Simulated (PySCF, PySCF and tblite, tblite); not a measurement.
**C₇H₁₂O: conformers and averaged spectra**

Aim: find the conformers of C₇H₁₂O (`CC(=O)CC1CCC1`), weigh them, and average their properties.

Computed with tblite 0.8.0 (tight binding) and PySCF 2.14.0 (DFT, with response routines of our own); each step states its level. Atoms count from 0 throughout.

### Step 1. The molecule as given

20 atoms, charge 0, multiplicity 1; geometry from: MMFF94s geometry.

Bonds of the start (Å): C0–C1 1.52, C0–H10 1.09, C0–H8 1.09, C0–H9 1.08, C1–C3 1.51, C1–O2 1.22, C3–C4 1.52, C3–H11 1.11, C3–H12 1.09, C4–C5 1.56, C4–C7 1.56, C4–H13 1.09, C5–C6 1.54, C5–H14 1.09, C5–H15 1.10, C6–C7 1.55, C6–H16 1.10, C6–H17 1.09, C7–H18 1.09, C7–H19 1.10.

### Step 2. GFN2-xTB relaxation, conformer 1

What the job is given:

```
{"job": {"xc": "GFN2-xTB", "basis": "xTB", "kind": "relax"}, "charge": 0, "multiplicity": 1}
C      3.161300    -0.679500     0.104700
C      1.896100     0.146600     0.275400
O      1.957000     1.366300     0.345200
C      0.601900    -0.624900     0.387100
C     -0.635200     0.240500     0.551200
C     -2.002400    -0.497600     0.473000
C     -2.548800     0.743900    -0.264100
C     -1.096800     1.034700    -0.705700
H      3.285800    -1.345900     0.963500
H      4.016300    -0.015600     0.044100
H      3.078300    -1.259300    -0.818900
H      0.683500    -1.292500     1.270600
H      0.511900    -1.263300    -0.485700
H     -0.563400     0.880900     1.433700
H     -1.997400    -1.396500    -0.136500
H     -2.466600    -0.720200     1.450600
H     -2.963400     1.506600     0.411900
H     -3.267000     0.533600    -1.060500
H     -0.821700     2.088700    -0.734800
H     -0.834400     0.564400    -1.659900
```

Launch:

```console
> OMP_NUM_THREADS=1 python ens_run.py task.json out
```

One launch serves the whole session.

The log of the run:

```text
step      E/eV     max force
  0    -684.29376    1.550
  1    -684.35039    1.812
  2    -684.38347    0.518
  3    -684.40020    0.384
  4    -684.40941    0.139
  5    -684.41102    0.118
  6    -684.41415    0.134
  7    -684.41595    0.133
  8    -684.41806    0.106
  9    -684.41991    0.087
 10    -684.42178    0.105
 11    -684.42332    0.084
 12    -684.42472    0.087
 13    -684.42612    0.090
 14    -684.42756    0.087
 15    -684.42888    0.089
 16    -684.42999    0.069
 17    -684.43103    0.072
 18    -684.43220    0.084
 19    -684.43366    0.101
 20    -684.43533    0.108
 21    -684.43697    0.094
 22    -684.43845    0.094
 23    -684.43997    0.089
 24    -684.44162    0.115
 25    -684.44313    0.098
 26    -684.44430    0.105
 27    -684.44528    0.098
 28    -684.44626    0.070
 29    -684.44719    0.070
 30    -684.44788    0.047
 31    -684.44831    0.050
 32    -684.44863    0.038
 33    -684.44863    0.038
 34    -684.44877    0.033
 35    -684.44897    0.049
 36    -684.44905    0.047
 37    -684.44915    0.050
 38    -684.44938    0.026
 39    -684.44946    0.026
 40    -684.44972    0.035
 41    -684.44990    0.033
 42    -684.45013    0.039
 43    -684.45037    0.042
 44    -684.45065    0.043
 45    -684.45092    0.036
 46    -684.45120    0.038
 47    -684.45146    0.041
 48    -684.45168    0.038
 49    -684.45184    0.036
 50    -684.45196    0.031
 51    -684.45209    0.028
 52    -684.45223    0.028
 53    -684.45235    0.024
 54    -684.45241    0.018
 55    -684.45246    0.018
 56    -684.45250    0.016
 57    -684.45254    0.012
 58    -684.45257    0.011
 59    -684.45259    0.011
 60    -684.45262    0.015
 61    -684.45266    0.018
 62    -684.45273    0.018
 63    -684.45280    0.021
 64    -684.45288    0.019
 65    -684.45295    0.021
 66    -684.45303    0.024
 67    -684.45310    0.022
 68    -684.45318    0.023
 69    -684.45327    0.022
 70    -684.45338    0.025
 71    -684.45350    0.025
 72    -684.45360    0.033
 73    -684.45369    0.034
 74    -684.45379    0.030
 75    -684.45392    0.027
 76    -684.45407    0.027
 77    -684.45419    0.021
 78    -684.45427    0.017
 79    -684.45433    0.016
 80    -684.45438    0.013
 81    -684.45441    0.012
 82    -684.45444    0.012
 83    -684.45446    0.011
 84    -684.45448    0.007
 85    -684.45449    0.007
 86    -684.45449    0.006
 87    -684.45450    0.007
 88    -684.45451    0.007
 89    -684.45452    0.007
 90    -684.45453    0.007
 91    -684.45454    0.008
 92    -684.45455    0.009
 93    -684.45457    0.007
 94    -684.45458    0.006
 95    -684.45459    0.006
 96    -684.45460    0.007
 97    -684.45461    0.008
 98    -684.45462    0.008
 99    -684.45463    0.008
100    -684.45464    0.007
101    -684.45466    0.008
102    -684.45467    0.009
103    -684.45469    0.012
104    -684.45471    0.012
105    -684.45474    0.015
106    -684.45480    0.023
107    -684.45491    0.032
108    -684.45507    0.036
109    -684.45523    0.030
110    -684.45542    0.030
111    -684.45561    0.029
112    -684.45580    0.029
113    -684.45595    0.059
114    -684.45619    0.041
115    -684.45640    0.035
116    -684.45666    0.053
117    -684.45679    0.028
118    -684.45692    0.023
119    -684.45708    0.022
120    -684.45712    0.016
121    -684.45718    0.014
122    -684.45720    0.014
123    -684.45724    0.015
124    -684.45727    0.013
125    -684.45730    0.011
126    -684.45732    0.009
127    -684.45735    0.013
128    -684.45738    0.015
129    -684.45744    0.017
130    -684.45750    0.018
131    -684.45756    0.023
132    -684.45764    0.026
133    -684.45776    0.034
134    -684.45792    0.034
135    -684.45810    0.036
136    -684.45814    0.042
137    -684.45830    0.040
138    -684.45839    0.027
139    -684.45856    0.019
140    -684.45883    0.026
141    -684.45918    0.059
142    -684.45958    0.038
143    -684.45977    0.073
144    -684.46012    0.042
145    -684.46028    0.041
146    -684.46056    0.044
147    -684.46080    0.045
148    -684.46106    0.027
149    -684.46124    0.026
150    -684.46140    0.035
151    -684.46153    0.027
152    -684.46169    0.024
153    -684.46183    0.029
154    -684.46189    0.028
155    -684.46197    0.019
156    -684.46201    0.014
157    -684.46205    0.013
158    -684.46207    0.014
159    -684.46210    0.009
160    -684.46212    0.010
161    -684.46213    0.008
162    -684.46214    0.011
163    -684.46215    0.009
164    -684.46216    0.009
165    -684.46217    0.008
166    -684.46218    0.008
167    -684.46219    0.008
168    -684.46220    0.009
169    -684.46220    0.006
170    -684.46221    0.006
171    -684.46222    0.006
172    -684.46223    0.005
173    -684.46223    0.005
174    -684.46224    0.005
175    -684.46224    0.005
176    -684.46225    0.003
```

Gain 0.168 eV; displacement 0.37 Å root mean square.

GFN2-xTB relaxation, conformer 2:

What the job is given:

```
{"job": {"xc": "GFN2-xTB", "basis": "xTB", "kind": "relax"}, "charge": 0, "multiplicity": 1}
C     -2.872900    -0.094400    -0.023700
C     -1.815300     0.685900     0.690300
O     -1.944800     1.869000     0.977700
C     -0.531300    -0.046500     1.022300
C      0.412000    -0.169600    -0.146200
C      1.835800    -0.689500     0.158200
C      2.356600     0.294800    -0.916400
C      1.102000     1.143200    -0.636900
H     -2.528800    -0.362200    -1.022100
H     -3.785400     0.522700    -0.107400
H     -3.134400    -0.993900     0.541900
H     -0.798700    -1.052000     1.409000
H     -0.056500     0.473000     1.876000
H     -0.041000    -0.728800    -0.984300
H      2.195700    -0.449800     1.173200
H      2.012400    -1.747100    -0.032000
H      2.392200    -0.133200    -1.917800
H      3.309800     0.770700    -0.696300
H      0.644700     1.613200    -1.512400
H      1.242700     1.898400     0.144000
```

The log of the run:

```text
step      E/eV     max force
  0    -684.27214    1.630
  1    -684.33748    1.845
  2    -684.37551    0.477
  3    -684.39420    0.358
  4    -684.40499    0.119
  5    -684.40612    0.102
  6    -684.40839    0.108
  7    -684.40980    0.124
  8    -684.41180    0.098
  9    -684.41381    0.102
 10    -684.41637    0.116
 11    -684.41889    0.144
 12    -684.42138    0.158
 13    -684.42401    0.151
 14    -684.42729    0.139
 15    -684.43100    0.166
 16    -684.43405    0.131
 17    -684.43613    0.109
 18    -684.43767    0.101
 19    -684.43907    0.086
 20    -684.44039    0.082
 21    -684.44138    0.071
 22    -684.44211    0.069
 23    -684.44287    0.079
 24    -684.44377    0.080
 25    -684.44470    0.076
 26    -684.44559    0.085
 27    -684.44655    0.090
 28    -684.44764    0.077
 29    -684.44868    0.069
 30    -684.44944    0.056
 31    -684.44997    0.051
 32    -684.45043    0.049
 33    -684.45085    0.045
 34    -684.45117    0.034
 35    -684.45117    0.034
 36    -684.45129    0.030
 37    -684.45152    0.060
 38    -684.45160    0.055
 39    -684.45173    0.056
 40    -684.45205    0.029
 41    -684.45215    0.030
 42    -684.45246    0.044
 43    -684.45269    0.044
 44    -684.45299    0.038
 45    -684.45329    0.041
 46    -684.45361    0.051
 47    -684.45390    0.047
 48    -684.45417    0.036
 49    -684.45439    0.032
 50    -684.45458    0.033
 51    -684.45473    0.025
 52    -684.45485    0.023
 53    -684.45496    0.023
 54    -684.45507    0.023
 55    -684.45515    0.022
 56    -684.45521    0.018
 57    -684.45526    0.016
 58    -684.45532    0.019
 59    -684.45539    0.019
 60    -684.45547    0.023
 61    -684.45555    0.022
 62    -684.45563    0.020
 63    -684.45571    0.023
 64    -684.45581    0.027
 65    -684.45592    0.032
 66    -684.45604    0.029
 67    -684.45618    0.027
 68    -684.45632    0.031
 69    -684.45647    0.034
 70    -684.45662    0.038
 71    -684.45675    0.027
 72    -684.45690    0.030
 73    -684.45706    0.040
 74    -684.45727    0.038
 75    -684.45753    0.041
 76    -684.45781    0.037
 77    -684.45811    0.034
 78    -684.45838    0.033
 79    -684.45862    0.033
 80    -684.45883    0.027
 81    -684.45899    0.026
 82    -684.45912    0.024
 83    -684.45925    0.021
 84    -684.45937    0.021
 85    -684.45947    0.021
 86    -684.45956    0.021
 87    -684.45963    0.017
 88    -684.45967    0.020
 89    -684.45972    0.018
 90    -684.45975    0.015
 91    -684.45979    0.011
 92    -684.45981    0.012
 93    -684.45984    0.012
 94    -684.45986    0.010
 95    -684.45988    0.011
 96    -684.45990    0.010
 97    -684.45992    0.012
 98    -684.45994    0.009
 99    -684.45995    0.010
100    -684.45996    0.009
101    -684.45998    0.011
102    -684.46000    0.009
103    -684.46002    0.015
104    -684.46005    0.023
105    -684.46010    0.021
106    -684.46017    0.021
107    -684.46027    0.026
108    -684.46037    0.027
109    -684.46051    0.028
110    -684.46070    0.031
111    -684.46096    0.039
112    -684.46129    0.061
113    -684.46123    0.139
114    -684.46179    0.049
115    -684.46197    0.037
116    -684.46227    0.052
117    -684.46239    0.040
118    -684.46265    0.038
119    -684.46279    0.023
120    -684.46290    0.023
121    -684.46302    0.031
122    -684.46312    0.039
123    -684.46320    0.032
124    -684.46327    0.016
125    -684.46332    0.013
126    -684.46334    0.014
127    -684.46338    0.011
128    -684.46341    0.010
129    -684.46344    0.008
130    -684.46345    0.007
131    -684.46345    0.005
132    -684.46346    0.004
```

Gain 0.191 eV; displacement 0.31 Å root mean square.

### Step 3. GFN2-xTB relaxation, conformer 3

What the job is given:

```
{"job": {"xc": "GFN2-xTB", "basis": "xTB", "kind": "relax"}, "charge": 0, "multiplicity": 1}
C     -2.948800     0.569900    -0.362200
C     -1.469200     0.268800    -0.488200
O     -0.911000     0.252300    -1.554100
C     -0.799900     0.006300     0.846800
C      0.711500    -0.199300     0.831800
C      1.596400     0.842100     0.124000
C      2.395800    -0.303400    -0.515500
C      1.297400    -1.287500    -0.085300
H     -3.077500     1.564600     0.109300
H     -3.449400    -0.181900     0.276900
H     -3.403200     0.582300    -1.360600
H     -1.273100    -0.886600     1.271000
H     -1.046400     0.843400     1.508500
H      1.038200    -0.346800     1.865200
H      1.046700     1.420000    -0.613500
H      2.150300     1.519600     0.771900
H      3.345300    -0.486000    -0.015200
H      2.565600    -0.221700    -1.585900
H      1.628600    -2.200900     0.406500
H      0.630000    -1.541000    -0.903800
```

The log of the run:

```text
step      E/eV     max force
  0    -684.37595    0.627
  1    -684.38668    0.285
  2    -684.39031    0.178
  3    -684.39076    0.088
  4    -684.39091    0.086
  5    -684.39098    0.023
  6    -684.39101    0.022
  7    -684.39103    0.018
  8    -684.39105    0.014
  9    -684.39106    0.012
 10    -684.39108    0.012
 11    -684.39108    0.009
 12    -684.39109    0.007
 13    -684.39110    0.008
 14    -684.39111    0.010
 15    -684.39112    0.011
 16    -684.39113    0.010
 17    -684.39114    0.011
 18    -684.39116    0.012
 19    -684.39118    0.013
 20    -684.39119    0.010
 21    -684.39120    0.008
 22    -684.39121    0.008
 23    -684.39122    0.010
 24    -684.39124    0.013
 25    -684.39126    0.015
 26    -684.39130    0.021
 27    -684.39135    0.021
 28    -684.39140    0.020
 29    -684.39146    0.016
 30    -684.39151    0.017
 31    -684.39156    0.018
 32    -684.39162    0.018
 33    -684.39168    0.017
 34    -684.39175    0.017
 35    -684.39182    0.022
 36    -684.39190    0.026
 37    -684.39198    0.020
 38    -684.39203    0.013
 39    -684.39206    0.012
 40    -684.39209    0.015
 41    -684.39212    0.018
 42    -684.39215    0.021
 43    -684.39218    0.016
 44    -684.39221    0.016
 45    -684.39226    0.020
 46    -684.39231    0.024
 47    -684.39239    0.024
 48    -684.39250    0.025
 49    -684.39265    0.032
 50    -684.39286    0.036
 51    -684.39312    0.039
 52    -684.39306    0.113
 53    -684.39348    0.042
 54    -684.39363    0.033
 55    -684.39391    0.026
 56    -684.39413    0.037
 57    -684.39431    0.024
 58    -684.39443    0.020
 59    -684.39449    0.016
 60    -684.39454    0.017
 61    -684.39458    0.014
 62    -684.39464    0.015
 63    -684.39468    0.014
 64    -684.39472    0.013
 65    -684.39478    0.015
 66    -684.39484    0.018
 67    -684.39489    0.016
 68    -684.39494    0.013
 69    -684.39497    0.011
 70    -684.39499    0.019
 71    -684.39500    0.008
 72    -684.39501    0.009
 73    -684.39502    0.006
 74    -684.39503    0.007
 75    -684.39504    0.005
 76    -684.39504    0.004
 77    -684.39505    0.003
```

The energy fell by 0.019 eV, and the atoms moved 0.21 Å (root mean square).

**GFN2-xTB relaxation, conformer 4**

What the job is given:

```
{"job": {"xc": "GFN2-xTB", "basis": "xTB", "kind": "relax"}, "charge": 0, "multiplicity": 1}
C      2.105600    -1.116200     1.359600
C      1.235900     0.129000     1.290700
O      1.751300     1.237000     1.172700
C     -0.256800    -0.060100     1.393800
C     -1.043200     0.101600     0.118100
C     -0.568000    -0.618900    -1.181600
C     -1.139700     0.579200    -1.972000
C     -0.924600     1.431000    -0.692400
H      2.001600    -1.581700     2.345300
H      3.140600    -0.845300     1.205000
H      1.789300    -1.816100     0.578300
H     -0.626100     0.634300     2.160000
H     -0.449000    -1.065900     1.822600
H     -2.093700    -0.132300     0.319300
H      0.519700    -0.708400    -1.281300
H     -1.030200    -1.585900    -1.367700
H     -2.191800     0.456100    -2.245400
H     -0.571700     0.880500    -2.847500
H     -1.706300     2.173300    -0.487800
H      0.052000     1.919400    -0.657600
```

The log of the run:

```text
step      E/eV     max force
  0    -684.23282    1.770
  1    -684.29617    2.109
  2    -684.33580    0.493
  3    -684.35369    0.373
  4    -684.36641    0.163
  5    -684.36813    0.104
  6    -684.37073    0.129
  7    -684.37247    0.135
  8    -684.37477    0.109
  9    -684.37677    0.101
 10    -684.37875    0.098
 11    -684.38056    0.096
 12    -684.38261    0.100
 13    -684.38507    0.126
 14    -684.38790    0.119
 15    -684.39064    0.103
 16    -684.39292    0.102
 17    -684.39476    0.100
 18    -684.39646    0.109
 19    -684.39835    0.116
 20    -684.40055    0.105
 21    -684.40265    0.111
 22    -684.40426    0.114
 23    -684.40566    0.101
 24    -684.40742    0.106
 25    -684.40949    0.115
 26    -684.41135    0.097
 27    -684.41275    0.097
 28    -684.41392    0.084
 29    -684.41514    0.075
 30    -684.41629    0.074
 31    -684.41713    0.084
 32    -684.41775    0.080
 33    -684.41837    0.062
 34    -684.41901    0.058
 35    -684.41955    0.055
 36    -684.41998    0.056
 37    -684.42038    0.053
 38    -684.42081    0.043
 39    -684.42118    0.044
 40    -684.42144    0.030
 41    -684.42144    0.030
 42    -684.42154    0.025
 43    -684.42180    0.033
 44    -684.42186    0.039
 45    -684.42198    0.043
 46    -684.42222    0.027
 47    -684.42228    0.017
 48    -684.42242    0.034
 49    -684.42254    0.043
 50    -684.42268    0.035
 51    -684.42278    0.027
 52    -684.42286    0.019
 53    -684.42292    0.021
 54    -684.42298    0.019
 55    -684.42302    0.016
 56    -684.42306    0.015
 57    -684.42309    0.013
 58    -684.42312    0.013
 59    -684.42315    0.013
 60    -684.42319    0.015
 61    -684.42324    0.018
 62    -684.42329    0.017
 63    -684.42334    0.015
 64    -684.42339    0.016
 65    -684.42344    0.017
 66    -684.42352    0.023
 67    -684.42360    0.021
 68    -684.42367    0.016
 69    -684.42373    0.018
 70    -684.42379    0.019
 71    -684.42386    0.020
 72    -684.42395    0.021
 73    -684.42403    0.021
 74    -684.42410    0.017
 75    -684.42415    0.014
 76    -684.42419    0.014
 77    -684.42423    0.014
 78    -684.42427    0.013
 79    -684.42432    0.013
 80    -684.42436    0.014
 81    -684.42439    0.013
 82    -684.42442    0.011
 83    -684.42443    0.008
 84    -684.42445    0.008
 85    -684.42446    0.009
 86    -684.42448    0.008
 87    -684.42449    0.008
 88    -684.42449    0.006
 89    -684.42450    0.005
 90    -684.42450    0.005
 91    -684.42451    0.004
 92    -684.42451    0.004
```

The energy fell by 0.192 eV, and the atoms moved 0.22 Å (root mean square).

### Step 4. Shieldings, conformer 1: PBE0/pcSseg-1

What the job is given:

```
{"job": {"xc": "PBE0", "basis": "pcSseg-1", "kind": "nmr", "pop": true}, "charge": 0, "multiplicity": 1}
C      3.055480    -0.646192    -0.093065
C      1.896257     0.136927     0.474913
O      2.009416     1.266180     0.875620
C      0.586735    -0.625680     0.502250
C     -0.620715     0.293390     0.604949
C     -2.002551    -0.382181     0.646364
C     -2.487991     0.574074    -0.453566
C     -1.039107     1.031294    -0.679558
H      3.054257    -1.665378     0.284441
H      3.995172    -0.157403     0.149593
H      2.951636    -0.684590    -1.176307
H      0.620038    -1.281230     1.378835
H      0.514839    -1.262963    -0.381461
H     -0.470148     0.983693     1.435772
H     -1.970152    -1.420414     0.319745
H     -2.531498    -0.329148     1.595495
H     -3.127556     1.366932    -0.072410
H     -2.977800     0.107659    -1.305950
H     -0.867483     2.104609    -0.685546
H     -0.593977     0.601100    -1.575331
```

The log of the run:

```text
coarse grid: 16128 points
cycle   1  E = -348.5066477100  dE =  1.064e+00  |g| = 8.238e-01  |ddm| = 3.931e+00
cycle   2  E = -348.1489522132  dE =  3.577e-01  |g| = 1.594e+00  |ddm| = 2.469e+00
cycle   3  E = -348.6432991299  dE = -4.943e-01  |g| = 1.899e-01  |ddm| = 1.903e+00
cycle   4  E = -348.6512995353  dE = -8.000e-03  |g| = 5.688e-02  |ddm| = 1.931e-01
cycle   5  E = -348.6519900425  dE = -6.905e-04  |g| = 1.364e-02  |ddm| = 5.704e-02
cycle   6  E = -348.6520295065  dE = -3.946e-05  |g| = 4.212e-03  |ddm| = 1.486e-02
cycle   7  E = -348.6520333192  dE = -3.813e-06  |g| = 8.240e-04  |ddm| = 4.376e-03
final grid: 154128 points
cycle   8  E = -348.7135643342  dE = -3.844e-05  |g| = 1.348e-02  |ddm| = 3.471e-02
cycle   9  E = -348.7134873550  dE =  7.698e-05  |g| = 2.420e-02  |ddm| = 2.907e-02
cycle  10  E = -348.7136011961  dE = -1.138e-04  |g| = 2.971e-03  |ddm| = 2.007e-02
cycle  11  E = -348.7136030458  dE = -1.850e-06  |g| = 2.592e-04  |ddm| = 2.574e-03
cycle  12  E = -348.7136030581  dE = -1.229e-08  |g| = 1.211e-04  |ddm| = 3.840e-04
cycle  13  E = -348.7136030615  dE = -3.432e-09  |g| = 2.176e-05  |ddm| = 1.232e-04
cycle  14  E = -348.7136030617  dE = -1.145e-10  |g| = 3.947e-06  |ddm| = 2.541e-05
converged SCF energy = -348.7136030617

GIAO shielding tensors (ppm)
atom      isotropic    diamagn.    paramagn.     s11        s22        s33       span
  0 C      153.463     251.498     -98.034    131.741    136.336    192.314     60.572
  1 C      -24.311     249.143    -273.454   -107.855    -66.189    101.109    208.964
  2 O     -332.862     402.979    -735.841   -928.584   -426.536    356.534   1285.118
  3 C      130.768     254.504    -123.735    107.787    113.403    171.116     63.329
  4 C      157.509     248.205     -90.695    143.016    160.009    169.503     26.486
  5 C      160.328     250.220     -89.892    147.343    151.934    181.705     34.362
  6 C      169.884     253.049     -83.165    159.940    167.228    182.485     22.545
  7 C      157.811     248.229     -90.419    141.752    151.246    180.434     38.682
  8 H       29.432      29.022       0.410     26.123     29.863     32.311      6.188
  9 H       29.777      27.304       2.473     26.276     27.771     35.285      9.009
 10 H       29.668      29.677      -0.010     26.820     29.136     33.046      6.225
 11 H       29.381      32.539      -3.158     25.942     28.656     33.545      7.603
 12 H       29.321      34.742      -5.421     26.048     28.684     33.232      7.184
 13 H       28.608      33.552      -4.944     24.970     28.409     32.444      7.475
 14 H       30.086      31.712      -1.625     26.894     29.109     34.257      7.364
 15 H       29.593      30.639      -1.047     26.296     26.722     35.760      9.463
 16 H       29.726      30.270      -0.544     26.683     26.989     35.506      8.823
 17 H       29.926      30.014      -0.087     26.141     27.008     36.629     10.488
 18 H       29.392      31.521      -2.129     25.868     27.435     34.873      9.005
 19 H       30.424      32.517      -2.092     27.252     29.931     34.089      6.836
```

Wall time 69 s (1 thread of Intel Xeon at 2.70GHz, shared host); peak memory 0.88 GiB.

Key values: HOMO -7.15 eV, LUMO -0.26 eV; dipole 2.66 D.

(Part 1 of 4 ends here.)
